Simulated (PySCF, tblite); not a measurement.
**C₅H₁₅GeNSi: geometry, infrared bands and NMR shifts**

What infrared bands and NMR shifts should C₅H₁₅GeNSi (`[H]/N=C/C[Si](C)(C)[GeH2][CH3]`) show?

The runs use tblite 0.8.0 and PySCF 2.14.0, with density-fitted response routines of our own; the level of theory stands in each step. All values are computed, except where a source is named. Atoms count from 0, in the outputs and in this text.

### 1 Starting geometry

23 atoms, charge 0, multiplicity 1; geometry from: force field or distance geometry start.

Bonds of the start (Å): C0–Ge1 1.95, Ge1–Si2 2.30, Si2–C3 1.86, Si2–C4 1.86, Si2–C5 1.89, C5–C6 1.49, C6–N7 1.29, C0–H8 1.11, C0–H9 1.12, C0–H10 1.10, Ge1–H11 1.54, Ge1–H12 1.55, C3–H13 1.11, C3–H14 1.12, C3–H15 1.12, C4–H16 1.11, C4–H17 1.10, C4–H18 1.11, C5–H19 1.11, C5–H20 1.10, C6–H21 1.08, N7–H22 1.03.

### 2 Optimising the geometry with GFN2-xTB

The job: settings as JSON, then the geometry in Å.

```
{"job": {"kind": "relax", "xc": "GFN2-xTB", "basis": "xTB"}, "charge": 0, "multiplicity": 1}
C      1.653200    -2.155200     0.186400
Ge     1.696400    -0.484700    -0.827700
Si    -0.018900     0.883400    -0.133300
C      0.026300     1.081300     1.712400
C      0.190600     2.563800    -0.914200
C     -1.679800     0.173600    -0.685900
C     -1.861800    -1.218300    -0.179300
N     -2.080300    -1.434400     1.073300
H      1.683100    -1.931300     1.274200
H      0.704500    -2.699000    -0.044800
H      2.513700    -2.781400    -0.090400
H      1.557100    -0.789900    -2.330500
H      3.044600     0.225900    -0.536500
H      0.977000     1.574500     2.008700
H     -0.838100     1.694800     2.058600
H     -0.020900     0.075500     2.211400
H      0.171700     2.465200    -2.022700
H     -0.631400     3.230400    -0.596600
H      1.165200     2.997700    -0.602900
H     -2.494500     0.825400    -0.315800
H     -1.697300     0.170300    -1.788700
H     -1.842000    -2.049700    -0.873800
H     -2.223000    -2.390900     1.428200
```

Run with:

```console
> OMP_NUM_THREADS=1 python probes_run.py task.json out
```

One launch serves the whole session: the jobs run in the order shown.

The program printed:

```text
step      E/eV     max force
  0    -676.45760    2.451
  1    -676.61960    2.085
  2    -676.69853    0.603
  3    -676.73251    0.362
  4    -676.77895    0.293
  5    -676.79327    0.297
  6    -676.82211    0.313
  7    -676.83724    0.423
  8    -676.85242    0.369
  9    -676.85936    0.176
 10    -676.86311    0.156
 11    -676.86552    0.142
 12    -676.86820    0.184
 13    -676.87074    0.136
 14    -676.87260    0.085
 15    -676.87392    0.102
 16    -676.87529    0.119
 17    -676.87716    0.136
 18    -676.87947    0.125
 19    -676.88189    0.105
 20    -676.88423    0.096
 21    -676.88653    0.126
 22    -676.88869    0.105
 23    -676.89063    0.085
 24    -676.89254    0.089
 25    -676.89475    0.106
 26    -676.89741    0.123
 27    -676.89995    0.109
 28    -676.90182    0.078
 29    -676.90328    0.082
 30    -676.90458    0.070
 31    -676.90563    0.073
 32    -676.90651    0.052
 33    -676.90735    0.070
 34    -676.90825    0.074
 35    -676.90922    0.069
 36    -676.91014    0.080
 37    -676.91091    0.064
 38    -676.91153    0.065
 39    -676.91199    0.058
 40    -676.91235    0.051
 41    -676.91277    0.061
 42    -676.91341    0.095
 43    -676.91435    0.104
 44    -676.91554    0.096
 45    -676.91677    0.095
 46    -676.91773    0.162
 47    -676.91899    0.126
 48    -676.92050    0.094
 49    -676.92201    0.114
 50    -676.92284    0.071
 51    -676.92347    0.084
 52    -676.92400    0.064
 53    -676.92445    0.078
 54    -676.92483    0.067
 55    -676.92518    0.054
 56    -676.92555    0.055
 57    -676.92613    0.061
 58    -676.92676    0.081
 59    -676.92760    0.084
 60    -676.92828    0.066
 61    -676.92872    0.042
 62    -676.92900    0.041
 63    -676.92927    0.033
 64    -676.92953    0.046
 65    -676.92976    0.048
 66    -676.92995    0.039
 67    -676.93011    0.040
 68    -676.93026    0.024
 69    -676.93037    0.028
 70    -676.93047    0.028
 71    -676.93060    0.039
 72    -676.93086    0.043
 73    -676.93117    0.042
 74    -676.93158    0.048
 75    -676.93200    0.045
 76    -676.93243    0.055
 77    -676.93281    0.048
 78    -676.93310    0.042
 79    -676.93333    0.037
 80    -676.93357    0.041
 81    -676.93385    0.052
 82    -676.93416    0.047
 83    -676.93441    0.033
 84    -676.93455    0.022
 85    -676.93465    0.027
 86    -676.93476    0.031
 87    -676.93491    0.031
 88    -676.93513    0.040
 89    -676.93537    0.031
 90    -676.93557    0.040
 91    -676.93571    0.023
 92    -676.93582    0.021
 93    -676.93593    0.023
 94    -676.93605    0.025
 95    -676.93615    0.023
 96    -676.93625    0.020
 97    -676.93638    0.026
 98    -676.93659    0.036
 99    -676.93694    0.062
100    -676.93743    0.079
101    -676.93794    0.070
102    -676.93840    0.040
103    -676.93882    0.047
104    -676.93928    0.062
105    -676.93986    0.075
106    -676.94045    0.071
107    -676.94064    0.062
108    -676.94105    0.033
109    -676.94120    0.034
110    -676.94142    0.039
111    -676.94161    0.055
112    -676.94187    0.052
113    -676.94209    0.028
114    -676.94229    0.026
115    -676.94247    0.032
116    -676.94264    0.029
117    -676.94279    0.023
118    -676.94293    0.029
119    -676.94309    0.037
120    -676.94329    0.051
121    -676.94352    0.052
122    -676.94371    0.035
123    -676.94388    0.034
124    -676.94407    0.030
125    -676.94429    0.035
126    -676.94449    0.029
127    -676.94467    0.028
128    -676.94483    0.031
129    -676.94503    0.041
130    -676.94524    0.040
131    -676.94539    0.025
132    -676.94546    0.012
133    -676.94550    0.010
134    -676.94552    0.014
135    -676.94555    0.013
136    -676.94556    0.007
```

Relaxation path: (not every step is listed)

```csv
step,energy from step 0 (eV),largest force (eV/Å)
0,0.0000,2.4508
1,-0.1620,2.0851
2,-0.2409,0.6033
3,-0.2749,0.3616
4,-0.3214,0.2927
5,-0.3357,0.2971
6,-0.3645,0.3126
7,-0.3796,0.4234
8,-0.3948,0.3692
20,-0.4266,0.0963
32,-0.4489,0.0522
44,-0.4579,0.0958
56,-0.4680,0.0553
68,-0.4727,0.0244
80,-0.4760,0.0406
92,-0.4782,0.0214
104,-0.4817,0.0615
116,-0.4850,0.0291
128,-0.4872,0.0306
131,-0.4878,0.0253
132,-0.4879,0.0119
133,-0.4879,0.0100
134,-0.4879,0.0141
135,-0.4880,0.0129
136,-0.4880,0.0073
```

Close pairs (by a distance rule), those that changed most:

```csv
bond,before (Å),after (Å),change (Å)
Ge1–Si2,2.301,2.372,+0.070
Si2–C3,1.857,1.905,+0.049
Si2–C4,1.865,1.907,+0.042
Si2–C5,1.889,1.931,+0.042
Ge1–H12,1.552,1.514,-0.038
C3–H15,1.124,1.087,-0.037
C6–N7,1.290,1.257,-0.033
C0–H9,1.118,1.087,-0.031
```

The next job starts from the end point, and lists it.

### 3 Infrared spectrum with GFN2-xTB

The job: settings as JSON, then the geometry in Å.

```
{"job": {"kind": "ir", "xc": "GFN2-xTB", "basis": "xTB"}, "charge": 0, "multiplicity": 1}
C      1.874741    -2.119361     0.381448
Ge     1.560793    -0.628498    -0.873665
Si    -0.056180     0.932131    -0.115754
C     -0.000854     1.070397     1.783916
C      0.193376     2.630841    -0.945696
C     -1.816690     0.290020    -0.579888
C     -1.858591    -1.153287    -0.297534
N     -2.389768    -1.603528     0.748675
H      2.199085    -1.740606     1.347332
H      0.962555    -2.688935     0.538951
H      2.638534    -2.798237     0.011219
H      1.242094    -1.252452    -2.217224
H      2.915221    -0.009528    -1.145934
H      1.019222     1.162500     2.146911
H     -0.558624     1.930774     2.141491
H     -0.439414     0.184223     2.234637
H      0.211676     2.538437    -2.027811
H     -0.595266     3.328826    -0.683010
H      1.139213     3.065187    -0.638002
H     -2.566424     0.806109     0.014872
H     -2.001174     0.470542    -1.637025
H     -1.343799    -1.776989    -1.051328
H     -2.334478    -2.611582     0.873499
```

The program printed:

```text
mode    cm-1     km/mol
  1      30.1      2.22
  2      48.6      1.42
  3      58.2      1.47
  4      85.6      0.49
  5      99.9      3.90
  6     110.6      0.10
  7     116.2      0.73
  8     125.8      0.07
  9     130.4      0.67
 10     156.5      7.55
 11     167.5      5.72
 12     177.7      4.30
 13     260.0      4.97
 14     329.2     20.26
 15     339.7     25.87
 16     448.8     23.14
 17     566.9      5.05
 18     580.8     77.95
 19     610.8    138.94
 20     621.9     80.13
 21     695.6     34.93
 22     742.3     14.39
 23     773.3     11.18
 24     780.9     28.59
 25     787.1      9.41
 26     798.8    420.17
 27     822.6     40.85
 28     824.5     14.09
 29     840.6    135.65
 30     846.3    160.37
 31     880.1    193.66
 32    1006.6     26.37
 33    1037.1     69.24
 34    1074.2     58.20
 35    1161.8     73.54
 36    1243.6     36.61
 37    1330.9      1.97
 38    1360.7     17.56
 39    1362.9      9.38
 40    1374.6     31.86
 41    1439.9      6.11
 42    1466.5      0.12
 43    1468.8      0.03
 44    1473.6      0.54
 45    1475.3      0.53
 46    1477.8      1.94
 47    1481.3      0.40
 48    1721.8    217.49
 49    1862.8    426.37
 50    1928.5    610.42
 51    2750.0    164.92
 52    2997.7     21.43
 53    3012.6     32.44
 54    3013.5     29.91
 55    3016.8     16.93
 56    3020.6     22.13
 57    3029.2     10.33
 58    3033.3     22.05
 59    3036.3     13.21
 60    3037.2      6.85
 61    3042.7     42.05
 62    3045.9     31.78
 63    3341.4     24.38
```

The strongest bands and the atoms that carry them (share of the mass-weighted mode):

```csv
cm⁻¹,km/mol,atoms
611,138.9,"C5 19 %, H12 18 %, Si2 12 %"
799,420.2,"H10 32 %, C0 13 %, H8 12 %"
846,160.4,"H13 15 %, Si2 12 %, H18 11 %"
880,193.7,"H11 47 %, H12 45 %"
1722,217.5,"C6 59 %, N7 36 %"
1863,426.4,"H11 61 %, H12 38 %"
1928,610.4,"H12 60 %, H11 38 %"
2750,164.9,H21 94 %
```

### 4 Shielding tensors: PBE0/pcSseg-1

The job, as its differences from that of step 3:

```diff
@@ -1,2 +1,2 @@
-{"job": {"kind": "ir", "xc": "GFN2-xTB", "basis": "xTB"}, "charge": 0, "multiplicity": 1}
+{"job": {"kind": "nmr", "xc": "PBE0", "basis": "pcSseg-1"}, "charge": 0, "multiplicity": 1}
 C      1.874741    -2.119361     0.381448
```

With the program's defaults for keys left out, this is: GIAO PBE0/pcSseg-1 NMR shielding, non-relativistic, gas phase.

The program printed:

```text
coarse grid: 81928 points
cycle   1  E = -2619.7356979239  dE = -1.840e-01  |g| = 1.033e+00  |ddm| = 4.286e+00
cycle   2  E = -2619.6461374056  dE =  8.956e-02  |g| = 1.168e+00  |ddm| = 1.520e+00
cycle   3  E = -2619.8601408673  dE = -2.140e-01  |g| = 2.103e-01  |ddm| = 1.051e+00
cycle   4  E = -2619.8687435584  dE = -8.603e-03  |g| = 8.644e-02  |ddm| = 2.189e-01
cycle   5  E = -2619.8702819997  dE = -1.538e-03  |g| = 1.096e-02  |ddm| = 7.574e-02
cycle   6  E = -2619.8703168079  dE = -3.481e-05  |g| = 3.004e-03  |ddm| = 1.699e-02
cycle   7  E = -2619.8703188566  dE = -2.049e-06  |g| = 9.923e-04  |ddm| = 3.231e-03
final grid: 172576 points
cycle   8  E = -2619.8703439994  dE = -3.678e-08  |g| = 1.199e-03  |ddm| = 4.709e-03
cycle   9  E = -2619.8703437318  dE =  2.677e-07  |g| = 1.592e-03  |ddm| = 2.702e-03
cycle  10  E = -2619.8703443812  dE = -6.494e-07  |g| = 2.148e-04  |ddm| = 1.516e-03
cycle  11  E = -2619.8703443914  dE = -1.021e-08  |g| = 4.418e-05  |ddm| = 2.216e-04
cycle  12  E = -2619.8703443917  dE = -3.661e-10  |g| = 5.269e-06  |ddm| = 3.677e-05
converged SCF energy = -2619.8703443917

GIAO shielding tensors (ppm)
atom      isotropic    diamagn.    paramagn.     s11        s22        s33       span
  0 C      194.958     252.457     -57.500    190.184    195.954    198.735      8.551
  1 Ge    1595.524    2760.222   -1164.698   1533.794   1552.227   1700.550    166.756
  2 Si     363.526     881.694    -518.168    338.605    363.866    388.107     49.502
  3 C      191.822     255.697     -63.875    186.738    191.545    197.184     10.446
  4 C      186.784     253.830     -67.046    182.782    185.278    192.293      9.511
  5 C      151.424     256.121    -104.698    129.483    148.123    176.666     47.184
  6 C       13.209     257.072    -243.863    -93.710      3.262    130.076    223.787
  7 N      -76.388     319.190    -395.577   -381.721    -70.754    223.312    605.033
  8 H       31.591      32.212      -0.621     26.037     29.614     39.122     13.085
  9 H       31.755      33.326      -1.571     25.706     30.227     39.333     13.627
 10 H       31.354      29.143       2.211     25.431     27.674     40.957     15.526
 11 H       28.089      32.315      -4.225     21.875     22.956     39.437     17.562
 12 H       28.220      31.763      -3.543     21.363     23.309     39.987     18.623
 13 H       31.719      32.480      -0.761     26.598     29.940     38.619     12.021
 14 H       31.586      31.136       0.450     26.773     28.348     39.635     12.862
 15 H       31.007      33.577      -2.571     26.245     29.388     37.387     11.142
 16 H       31.513      31.215       0.297     26.672     29.463     38.403     11.731
 17 H       31.336      30.235       1.102     26.529     28.608     38.872     12.343
 18 H       31.467      30.783       0.684     26.929     29.010     38.463     11.534
 19 H       29.547      32.369      -2.822     26.549     27.295     34.798      8.249
 20 H       29.833      32.324      -2.490     26.949     27.949     34.601      7.652
 21 H       23.195      33.449     -10.254     21.065     22.286     26.235      5.170
 22 H       21.464      31.321      -9.857     14.392     23.605     26.396     12.004
```

Wall time 1.9 min (1 thread of Arm Neoverse N1, shared host); peak memory 1.1 GiB.

Shifts follow as δ = σ(reference) − σ, with reference shieldings (ppm) from runs at the same level and on the same kind of geometry: 1H TMS 31.72, 13C TMS 186.9, 29Si TMS 349.2, 15N NH3 267.7, 73Ge GeMe4 1331. The references are single molecules in the gas phase, so shifts against H2O, NH3, PH3, H3PO4 or CFCl3 are not on the usual liquid scales and can be off by tens of ppm. Atoms listed in one row are averaged.

```csv
atoms,environment,σ (ppm),δ (ppm)
C6,"carbon bonded to C, N, H",13.2,173.7
C5,"carbon bonded to C, Si, 2 H",151.4,35.5
"C3, C4","carbon bonded to Si, 3 H",189.3,-2.4
C0,"carbon bonded to Ge, 3 H",195.0,-8.0
H22,hydrogen on a nitrogen bonded to C,21.46,10.25
H21,"hydrogen on a carbon bonded to C, N",23.20,8.52
"H11, H12","hydrogen on a germanium bonded to C, Si",28.15,3.56
"H19, H20","hydrogen on a carbon bonded to C, Si",29.69,2.03
"H13, H14, H15, H16, H17, H18",hydrogen on a carbon bonded to Si,31.44,0.28
"H8, H9, H10",hydrogen on a carbon bonded to Ge,31.57,0.15
Ge1,"germanium bonded to C, Si, 2 H",1596,-265
Si2,"silicon bonded to 3 C, Ge",363.5,-14.4
N7,"nitrogen bonded to C, H",-76.4,344.1
```

Charges from the same density, by scheme (e):

```csv
atoms,Mulliken,IAO,Hirshfeld,ESP fit
C0,-0.53,-0.66,-0.20,-0.35
Ge1,-0.09,0.31,0.22,0.24
Si2,0.83,0.82,0.33,0.69
"C3, C4",-0.60,-0.71,-0.21,-0.67
C5,-0.47,-0.55,-0.16,-0.57
C6,-0.03,0.06,0.05,0.46
N7,-0.35,-0.46,-0.24,-0.75
```

Mayer bond orders: C0–Ge1 0.99, Ge1–Si2 0.89, Si2–C3 0.99, Si2–C4 0.98, Si2–C5 0.85, C5–C6 1.04, C6–N7 1.99.

### 5 Outcome

| quantity | value |
| --- | --- |
| strongest single infrared mode (GFN2-xTB) | 1928 cm⁻¹, 610 km/mol |
| zero-point energy (GFN2-xTB) | 114.3 kcal/mol |
| 13C shifts against TMS (PBE0/pcSseg-1, means over atoms taken as alike) | 173.7, 35.5, -2.4, -8.0 ppm |
| 1H shifts against TMS (PBE0/pcSseg-1, means over atoms taken as alike) | 10.25, 8.52, 3.56, 2.03, 0.28, 0.15 ppm |
| 73Ge shifts against GeMe4 (PBE0/pcSseg-1) | -265 ppm |
| 29Si shifts against TMS (PBE0/pcSseg-1) | -14.4 ppm |
| 15N shifts against NH3 (PBE0/pcSseg-1) | 344.1 ppm |

In words: Relaxing lowered the energy by 0.488 eV in 136 steps; the close pair that moved most is Ge1–Si2, from 2.301 to 2.372 Å. No mode is imaginary among the 63: a minimum at this level. The strongest single mode, at 1928 cm⁻¹, moves mainly H12 and H11. Unscaled tight-binding wavenumbers are off by several per cent, some by more. Its intensities can rank the bands wrongly. At PBE0/pcSseg-1: The largest span, 605 ppm, is at N7, where the paramagnetic term is -396 ppm. Spin-orbit coupling is left out, which matters for shieldings and couplings at and beside the heavy atoms.
